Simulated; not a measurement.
# SiNHF3 (SMILES [NH][Si](F)(F)F): USVWN5/6-31G(d) (spherical functions)

Aim: the vertical ionisation energy of SiNHF3 at USVWN5/6-31G* (spherical functions), from 2 runs. 

The results are computed with an electronic-structure code.

86 further runs of the same task are left out: 2 that didn't finish, 84 set aside as unsound or not needed. Runs told in other sessions of the task aren't counted.

## 1. The structure to begin with

SiNHF3: 6 atoms, total charge 0, spin state doublet. SMILES: `[NH][Si](F)(F)F`. Geometry: relaxed at PBE0-D4/def2-TZVP.

Bond lengths: N1–Si2 1.723 Å, Si2–F3 1.568 Å, Si2–F4 1.573 Å, Si2–F5 1.573 Å, N1–H6 1.021 Å. Angles: N1–Si2–F3 109.4°, N1–Si2–F4 111.5°, N1–Si2–F5 111.4°, F3–Si2–F4 107.8°, F3–Si2–F5 107.8°, F4–Si2–F5 108.9°, Si2–N1–H6 114.3°.

## 2. The energy at USVWN5/6-31G(d) (spherical functions)

Input file run.yaml:

```yaml
crystal:
  periodic: [false, false, false]
  atoms:
    - {symbol: "N", position_ang: [-0.974500, 0.604600, 0.713900]}
    - {symbol: Si, position_ang: [0.193600, -0.089600, -0.346100]}
    - {symbol: F, position_ang: [-0.087100, 0.387600, -1.812600]}
    - {symbol: F, position_ang: [0.123100, -1.661400, -0.330200]}
    - {symbol: F, position_ang: [1.652300, 0.359600, 0.035600]}
    - {symbol: H, position_ang: [-0.865300, 0.335400, 1.693200]}
basis:
  gaussian:
    orbitals: 6-31G_st_-spherical.json
magnetization:
  spin_polarized: true
  initial_magnetization: 1
hamiltonian:
  xc: {name: SVWN5}
accuracy: high
output: {orbitals: {seedname: orbitals}}
```

The basis set 6-31G* is read from a file made from the Basis Set Exchange's data (not shown).

Launch:

```bash
dft run run.yaml --threads 1 --pin off --max-ram 3480MiB --events-out events.jsonl --progress --plain --runs-dir runs
```

Output:

```text
Warning: RAYON_NUM_THREADS=1 ignored (pool sized by the plan → 1); use --threads N
Functional definition: SVWN5
  name "SVWN5"
  exchange = slater_x
  correlation = vwn5_c
1642 factors; integrals over basis functions are off by at most 3.9e-9 eV
mean field evaluation 1: about -17436.2687 eV, gradient 4.0e1 eV
mean field evaluation 2: about -17426.1856 eV, gradient 6.6e1 eV
mean field evaluation 4: about -17441.8185 eV, gradient 2.7e0 eV
mean field evaluation 8: about -17441.8322 eV, gradient 6.1e-2 eV
mean field evaluation 16: about -17441.8323 eV, gradient 6.0e-6 eV
mean field -17441.83225166 eV, -640.9755127500 hartree, gradient 5.0e-8 eV, S^2 0.752072; 1 other end points of the search recorded, 0 dependent functions left out
reference -17441.83225496 eV, -640.9755128712 hartree; 25, 24 occupied and 51, 52 virtual orbitals, 1642 factors
Total energy: -17441.83225496 eV, -640.9755128712 hartree
```

Wall time 5.1 s (1 thread of Arm Neoverse V1, shared host); peak memory 0.21 GiB.

## 3. The singlet cation at the same level

Input file run.yaml:

```yaml
crystal:
  periodic: [false, false, false]
  atoms:
    - {symbol: N, position_ang: [-0.974500, 0.604600, 0.713900]}
    - {symbol: Si, position_ang: [0.193600, -0.089600, -0.346100]}
    - {symbol: F, position_ang: [-0.087100, 0.387600, -1.812600]}
    - {symbol: F, position_ang: [0.123100, -1.661400, -0.330200]}
    - {symbol: F, position_ang: [1.652300, 0.359600, 0.035600]}
    - {symbol: H, position_ang: [-0.865300, 0.335400, 1.693200]}
basis:
  gaussian:
    orbitals: 6-31G_st_-spherical.json
total_charge: 1
hamiltonian:
  xc: {name: SVWN5}
accuracy: high
output:
  orbitals: {seedname: orbitals}
```

The basis set 6-31G* is read from a file made from the Basis Set Exchange's data (not shown).

Launch:

```bash
dft run run.yaml --threads 1 --pin off --max-ram 3480MiB --events-out events.jsonl --progress --plain --runs-dir runs
```

Output:

```text
Warning: RAYON_NUM_THREADS=1 ignored (pool sized by the plan → 1); use --threads N
Functional definition: SVWN5
  name "SVWN5"
  exchange = slater_x
  correlation = vwn5_c
1641 factors; integrals over basis functions are off by at most 3.9e-9 eV
mean field evaluation 1: about -17416.9746 eV, gradient 8.7e1 eV
mean field evaluation 2: about -17319.9485 eV, gradient 2.4e2 eV
mean field evaluation 4: about -17402.8029 eV, gradient 9.2e1 eV
mean field evaluation 8: about -17427.1015 eV, gradient 2.9e1 eV
mean field evaluation 16: about -17429.2643 eV, gradient 1.8e-2 eV
mean field evaluation 32: about -17421.6477 eV, gradient 2.6e1 eV
mean field -17429.26433837 eV, -640.5136504554 hartree, gradient 3.2e-8 eV, S^2 0.000000; 4 other end points of the search recorded, 0 dependent functions left out
reference -17429.26434169 eV, -640.5136505774 hartree; 24, 24 occupied and 52, 52 virtual orbitals, 1641 factors
Total energy: -17429.26434169 eV, -640.5136505774 hartree
```

It took 5.1 s on 1 thread of Arm Neoverse V1, shared host; peak memory 0.18 GiB.

## 4. Results

Level: USVWN5/6-31G* (spherical functions).

```
                                          quantity          value
                      doublet SiNHF3: total energy  -640.97551 Eh
doublet SiNHF3: HOMO energy (highest over α and β)       -7.25 eV
 doublet SiNHF3: LUMO energy (lowest over α and β)       -6.30 eV
                              doublet SiNHF3: ⟨S²⟩          0.752
                      singlet cation: total energy  -640.51365 Eh
vertical ionisation energy (to the singlet cation)      12.568 eV
```

**Reading.** Removing an electron at fixed nuclei costs 12.57 eV (1213 kJ/mol). Only the singlet of the ionised species was computed; a triplet could lie lower.
